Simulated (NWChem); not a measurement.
Species: C$_{3}$H$_{5}$Br; SMILES C/C=C\Br

Results from NWChem. The geometry was optimised at PBE0/def2-SVP. Ions are spin-unrestricted doublets at the neutral geometry; other ion states weren't tried.

For level CAM-B3LYP/def2-SVP:

```
Property                               Result
-------------------------------------  ------
vertical ionisation energy, ΔSCF (eV)    9.26
−ε(HOMO) (eV)                            8.21
```

What are these values for level PBE/def2-SVP?

The vertical ionisation energy, ΔSCF (eV) is 8.98. The −ε(HOMO) (eV) is 5.79.
